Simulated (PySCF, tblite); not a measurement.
**C4H8BNSi: geometry, infrared bands and NMR shifts**

Wanted: the infrared bands and NMR shifts of C4H8BNSi (`C=NB(C)C#C[SiH3]`), by calculation.

Programs: tblite 0.8.0 and PySCF 2.14.0, with density-fitted response routines of our own. Each step states its level of theory. These are calculated values for one molecule in the gas phase, unless marked as measured. Atoms count from 0, in the outputs and in this text.

## (1) The starting structure

15 atoms, charge 0, multiplicity 1; geometry from: force field or distance geometry start.

Bonds of the start (Å): C0–N1 1.25, N1–B2 1.51, B2–C3 1.59, B2–C4 1.55, C4–C5 1.21, C5–Si6 1.83, C0–H7 1.09, C0–H8 1.10, C3–H9 1.09, C3–H10 1.12, C3–H11 1.12, Si6–H12 1.49, Si6–H13 1.47, Si6–H14 1.47.

## (2) Relaxing the molecule with GFN2-xTB

Job settings and geometry (Å):

```
{"job": {"kind": "relax", "xc": "GFN2-xTB", "basis": "xTB"}, "charge": 0, "multiplicity": 1}
C     -2.552500     1.339900     0.055700
N     -2.061500     0.279300     0.490700
B     -1.057800    -0.504000    -0.326200
C     -1.311200    -2.058100    -0.521000
C      0.400800     0.008100    -0.276600
C      1.545200     0.387900    -0.255700
Si     3.282300     0.951300    -0.205900
H     -2.335700     1.787200    -0.910500
H     -3.273300     1.860600     0.711600
H     -2.220500    -2.244100    -1.087000
H     -0.431300    -2.416700    -1.111200
H     -1.243800    -2.611300     0.450600
H      4.068400     0.161700     0.784300
H      3.876900     0.704400    -1.527900
H      3.309600     2.361800     0.201500
```

Run with:

```sh
$ OMP_NUM_THREADS=1 python probes_run.py task.json out
```

This one command runs all jobs of the session in turn.

Standard output:

```text
step      E/eV     max force
  0    -501.23467    3.066
  1    -501.50279    2.199
  2    -501.56912    4.038
  3    -501.71590    1.729
  4    -501.74943    1.130
  5    -501.78064    0.567
  6    -501.81422    0.516
  7    -501.84140    0.614
  8    -501.89282    0.690
  9    -501.93470    0.641
 10    -501.97438    0.517
 11    -502.00140    0.462
 12    -502.01900    0.395
 13    -502.03416    0.282
 14    -502.04376    0.227
 15    -502.05051    0.183
 16    -502.05768    0.241
 17    -502.06456    0.239
 18    -502.06998    0.194
 19    -502.07475    0.227
 20    -502.07945    0.209
 21    -502.08368    0.194
 22    -502.08739    0.154
 23    -502.09104    0.138
 24    -502.09535    0.188
 25    -502.10040    0.217
 26    -502.10464    0.124
 27    -502.10705    0.153
 28    -502.10821    0.090
 29    -502.10961    0.093
 30    -502.11121    0.136
 31    -502.11253    0.109
 32    -502.11327    0.097
 33    -502.11380    0.057
 34    -502.11443    0.066
 35    -502.11510    0.092
 36    -502.11572    0.077
 37    -502.11634    0.067
 38    -502.11712    0.092
 39    -502.11810    0.109
 40    -502.11912    0.129
 41    -502.11997    0.091
 42    -502.12061    0.063
 43    -502.12129    0.086
 44    -502.12218    0.133
 45    -502.12310    0.142
 46    -502.12376    0.066
 47    -502.12416    0.070
 48    -502.12449    0.079
 49    -502.12496    0.122
 50    -502.12564    0.105
 51    -502.12612    0.048
 52    -502.12638    0.038
 53    -502.12663    0.054
 54    -502.12692    0.064
 55    -502.12722    0.045
 56    -502.12744    0.035
 57    -502.12760    0.036
 58    -502.12778    0.049
 59    -502.12806    0.054
 60    -502.12842    0.045
 61    -502.12874    0.034
 62    -502.12899    0.036
 63    -502.12922    0.040
 64    -502.12949    0.038
 65    -502.12975    0.027
 66    -502.12990    0.021
 67    -502.12996    0.020
 68    -502.13000    0.019
 69    -502.13007    0.021
 70    -502.13017    0.021
 71    -502.13028    0.024
 72    -502.13038    0.026
 73    -502.13050    0.025
 74    -502.13065    0.027
 75    -502.13084    0.025
 76    -502.13102    0.028
 77    -502.13120    0.032
 78    -502.13142    0.039
 79    -502.13172    0.042
 80    -502.13210    0.040
 81    -502.13246    0.040
 82    -502.13270    0.030
 83    -502.13285    0.025
 84    -502.13296    0.034
 85    -502.13303    0.014
 86    -502.13307    0.018
 87    -502.13310    0.015
 88    -502.13315    0.019
 89    -502.13319    0.021
 90    -502.13323    0.019
 91    -502.13328    0.017
 92    -502.13333    0.016
 93    -502.13338    0.017
 94    -502.13342    0.016
 95    -502.13346    0.016
 96    -502.13354    0.020
 97    -502.13366    0.025
 98    -502.13384    0.039
 99    -502.13400    0.034
100    -502.13411    0.026
101    -502.13419    0.023
102    -502.13429    0.026
103    -502.13443    0.033
104    -502.13461    0.027
105    -502.13472    0.027
106    -502.13481    0.030
107    -502.13488    0.029
108    -502.13493    0.021
109    -502.13495    0.017
110    -502.13498    0.014
111    -502.13500    0.021
112    -502.13503    0.012
113    -502.13507    0.015
114    -502.13509    0.017
115    -502.13514    0.025
116    -502.13521    0.031
117    -502.13528    0.025
118    -502.13533    0.009
```

Relaxation path: (not every step is listed)

```
step  energy from step 0 (eV)  largest force (eV/Å)
   0                   0.0000                3.0661
   1                  -0.2681                2.1989
   2                  -0.3345                4.0379
   3                  -0.4812                1.7286
   4                  -0.5148                1.1302
   5                  -0.5460                0.5670
   6                  -0.5795                0.5156
   7                  -0.6067                0.6139
   8                  -0.6581                0.6895
  18                  -0.8353                0.1942
  28                  -0.8735                0.0896
  38                  -0.8825                0.0920
  48                  -0.8898                0.0791
  58                  -0.8931                0.0494
  68                  -0.8953                0.0188
  78                  -0.8967                0.0390
  88                  -0.8985                0.0194
  98                  -0.8992                0.0390
 108                  -0.9003                0.0207
 113                  -0.9004                0.0146
 114                  -0.9004                0.0175
 115                  -0.9005                0.0253
 116                  -0.9005                0.0306
 117                  -0.9006                0.0254
 118                  -0.9007                0.0095
```

Distances of close pairs at the start and the end, largest changes first:

```
   bond  before (Å)  after (Å)  change (Å)
  N1–B2       1.513      1.344      -0.168
 C3–H11       1.120      1.088      -0.032
 C3–H10       1.119      1.088      -0.031
Si6–H12       1.491      1.467      -0.024
  B2–C4       1.547      1.523      -0.024
 C5–Si6       1.827      1.844      +0.017
  C0–H8       1.105      1.089      -0.016
  C0–N1       1.247      1.237      -0.010
```

The next job starts from the end point, and lists it.

## (3) Infrared spectrum with GFN2-xTB

Job settings and geometry (Å):

```
{"job": {"kind": "ir", "xc": "GFN2-xTB", "basis": "xTB"}, "charge": 0, "multiplicity": 1}
C     -2.837616     1.303454    -0.083552
N     -1.911062     0.489121    -0.176745
B     -0.923026    -0.416469    -0.282898
C     -1.259980    -1.966372    -0.465712
C      0.525433     0.050191    -0.221554
C      1.690087     0.381650    -0.183569
Si     3.467212     0.871255    -0.137088
H     -3.258265     1.795686    -0.959536
H     -3.273405     1.568011     0.879092
H     -2.318522    -2.145370    -0.634744
H     -0.704921    -2.385467    -1.301902
H     -0.963558    -2.520826     0.422677
H      4.161448     0.037483     0.849955
H      4.043843     0.658711    -1.468730
H      3.557918     2.286930     0.236739
```

Standard output:

```text
mode    cm-1     km/mol
  1     -10.5      0.01
  2      58.6      1.39
  3      79.7      0.12
  4      90.0      2.82
  5     128.6      1.09
  6     151.6      3.41
  7     197.3      1.18
  8     250.7      2.40
  9     343.5      7.48
 10     411.4      7.61
 11     418.7      7.23
 12     528.3      0.55
 13     529.8      2.18
 14     537.3     88.81
 15     538.1     93.66
 16     766.9     98.20
 17     790.5    176.19
 18     792.0    175.97
 19     801.7    547.90
 20     865.6     62.62
 21     882.2     11.13
 22     954.8      5.10
 23    1112.3      3.81
 24    1115.5    139.48
 25    1265.7    116.15
 26    1373.8      1.87
 27    1462.6      0.80
 28    1493.5      0.98
 29    1497.2      0.57
 30    1942.1     19.32
 31    2226.1    446.40
 32    2227.4    452.73
 33    2241.3    207.93
 34    2253.1      0.17
 35    2930.1     62.17
 36    2953.7     72.80
 37    3020.0     37.39
 38    3033.2     31.27
 39    3040.2     41.87
```

Which atoms move in the most intense modes:

```
cm⁻¹  km/mol                                   atoms
 790   176.2            H14 58 %, H13 25 %, H12 13 %
 792   176.0                      H12 50 %, H13 38 %
 802   547.9  Si6 19 %, H12 19 %, H13 19 %, H14 18 %
1116   139.5                        B2 65 %, C3 10 %
1266   116.2                        B2 61 %, C0 12 %
2226   446.4                      H14 67 %, H12 25 %
2227   452.7                      H13 53 %, H12 38 %
2241   207.9            H13 35 %, H12 28 %, H14 19 %
```

## (4) Nuclear shieldings: PBE0/pcSseg-1

Same as in step 3 but for these lines:

```diff
@@ -1,2 +1,2 @@
-{"job": {"kind": "ir", "xc": "GFN2-xTB", "basis": "xTB"}, "charge": 0, "multiplicity": 1}
+{"job": {"kind": "nmr", "xc": "PBE0", "basis": "pcSseg-1"}, "charge": 0, "multiplicity": 1}
 C     -2.837616     1.303454    -0.083552
```

Method: GIAO PBE0/pcSseg-1 NMR shielding, non-relativistic, gas phase.

Standard output:

```text
coarse grid: 13080 points
cycle   1  E = -525.7345610834  dE =  7.055e-01  |g| = 5.011e-01  |ddm| = 3.477e+00
cycle   2  E = -525.6610556621  dE =  7.351e-02  |g| = 7.360e-01  |ddm| = 1.143e+00
cycle   3  E = -525.7978908294  dE = -1.368e-01  |g| = 1.816e-01  |ddm| = 6.714e-01
cycle   4  E = -525.8050476000  dE = -7.157e-03  |g| = 5.797e-02  |ddm| = 1.513e-01
cycle   5  E = -525.8057280103  dE = -6.804e-04  |g| = 2.709e-02  |ddm| = 5.480e-02
cycle   6  E = -525.8058995814  dE = -1.716e-04  |g| = 5.831e-03  |ddm| = 2.037e-02
cycle   7  E = -525.8059071721  dE = -7.591e-06  |g| = 1.768e-03  |ddm| = 4.915e-03
final grid: 121936 points
cycle   8  E = -525.8448387782  dE = -2.731e-05  |g| = 5.694e-03  |ddm| = 2.930e-02
cycle   9  E = -525.8448368980  dE =  1.880e-06  |g| = 6.262e-03  |ddm| = 1.123e-02
cycle  10  E = -525.8448473130  dE = -1.042e-05  |g| = 1.221e-03  |ddm| = 5.819e-03
cycle  11  E = -525.8448476458  dE = -3.328e-07  |g| = 4.302e-04  |ddm| = 1.015e-03
cycle  12  E = -525.8448476890  dE = -4.322e-08  |g| = 1.210e-04  |ddm| = 3.649e-04
cycle  13  E = -525.8448476927  dE = -3.647e-09  |g| = 3.133e-05  |ddm| = 1.042e-04
cycle  14  E = -525.8448476929  dE = -1.946e-10  |g| = 1.013e-05  |ddm| = 2.633e-05
converged SCF energy = -525.8448476929

GIAO shielding tensors (ppm)
atom      isotropic    diamagn.    paramagn.     s11        s22        s33       span
  0 C       46.219     255.266    -209.047    -32.156     31.543    139.270    171.426
  1 N     -158.584     324.839    -483.423   -372.020   -187.042     83.309    455.328
  2 B       83.462     199.834    -116.373     51.322     75.658    123.405     72.082
  3 C      180.110     251.129     -71.019    173.585    176.504    190.240     16.655
  4 C       64.767     261.525    -196.758    -44.948    -32.208    271.456    316.404
  5 C       74.968     266.666    -191.698    -10.370     10.373    224.900    235.270
  6 Si     449.289     882.482    -433.192    441.021    443.103    463.743     22.722
  7 H       24.047      28.591      -4.543     22.403     23.294     26.446      4.043
  8 H       24.057      29.406      -5.349     22.405     23.307     26.459      4.054
  9 H       31.413      29.052       2.360     27.310     29.072     37.856     10.545
 10 H       30.987      30.267       0.720     26.998     29.541     36.422      9.424
 11 H       30.943      30.459       0.485     27.246     28.948     36.636      9.390
 12 H       27.425      29.156      -1.731     24.056     25.956     32.262      8.207
 13 H       27.428      28.915      -1.487     24.092     25.935     32.258      8.166
 14 H       27.502      29.260      -1.758     23.994     25.950     32.562      8.569
```

It took 62 s on 1 thread of Intel Xeon at 2.50GHz, shared host; peak memory 0.74 GiB.

Shifts follow as δ = σ(reference) − σ, with reference shieldings (ppm) from runs at the same level and on the same kind of geometry: ¹H TMS 31.72, ¹³C TMS 186.9, ²⁹Si TMS 349.2, ¹⁵N NH3 267.7, ¹¹B BF3·OEt2 100.1. The references are single molecules in the gas phase, so shifts against H2O, NH3, PH3, H3PO4 or CFCl3 are not on the usual liquid scales and can be off by tens of ppm. Atoms listed in one row are averaged.

```
        atoms                              environment  σ (ppm)  δ (ppm)  δ scaled to CDCl3
           C0                               C=N carbon     46.2    140.7              135.4
           C4                            alkyne carbon     64.8    122.2              117.3
           C5                            alkyne carbon     75.0    112.0              107.4
           C3                methyl carbon bonded to B    180.1      6.8                4.7
       H7, H8                 hydrogen on a C=N carbon    24.05     7.66               7.33
H12, H13, H14        hydrogen on a silicon bonded to C    27.45     4.27                  –
 H9, H10, H11  hydrogen on a methyl carbon bonded to B    31.11     0.60               0.67
           N1                           imine nitrogen   -158.6    426.3                  –
           B2                   boron bonded to 2 C, N     83.5     16.6                  –
          Si6                 silicon bonded to C, 3 H    449.3   -100.1                  –
```

The scaled column applies a straight-line fit of computed shieldings to shifts measured in CDCl3 (root-mean-square error 0.16 ppm for H, 1.9 ppm for C).

Charges from the same density, by scheme (e):

```
atoms  Mulliken    IAO  Hirshfeld  ESP fit
   C0      0.08  -0.09       0.04     0.02
   N1     -0.37  -0.16      -0.12    -0.31
   B2      0.39   0.20       0.16     0.60
   C3     -0.51  -0.56      -0.19    -0.70
   C4     -0.06  -0.11      -0.11    -0.34
   C5     -0.41  -0.33      -0.16    -0.15
  Si6      0.52   0.63       0.33     0.42
```

Mayer bond orders: C0–N1 1.89, N1–B2 1.37, B2–C3 0.98, B2–C4 0.99, C4–C5 2.47, C5–Si6 0.99.

## (5) Outcome

| quantity | value |
| --- | --- |
| strongest single infrared mode (GFN2-xTB) | 802 cm⁻¹, 548 km/mol |
| zero-point energy (GFN2-xTB) | 64.8 kcal/mol |
| ¹³C shifts against TMS (PBE0/pcSseg-1) | 140.7, 122.2, 112.0, 6.8 ppm |
| ¹H shifts against TMS (PBE0/pcSseg-1, means over atoms taken as alike) | 7.66, 4.27, 0.60 ppm |
| ¹⁵N shifts against NH3 (PBE0/pcSseg-1) | 426.3 ppm |
| ¹¹B shifts against BF3·OEt2 (PBE0/pcSseg-1) | 16.6 ppm |
| ²⁹Si shifts against TMS (PBE0/pcSseg-1) | -100.1 ppm |

Over 118 steps the energy fell by 0.901 eV; of the close pairs, N1–B2 changed most, 1.513 to 1.344 Å. The lowest mode is slightly imaginary (10i cm⁻¹), a soft motion within the noise of the Hessian, so the minimum is not strictly shown. The strongest single mode, at 802 cm⁻¹, has its largest shares on Si6, H12, H13 and H14 (the list is cut at 4 atoms). GFN2-xTB is a fitted tight-binding method: band positions and strengths are rough. Its intensities can rank the bands wrongly. At PBE0/pcSseg-1: The widest tensor belongs to N1: span 455 ppm, with a paramagnetic part of -483 ppm.
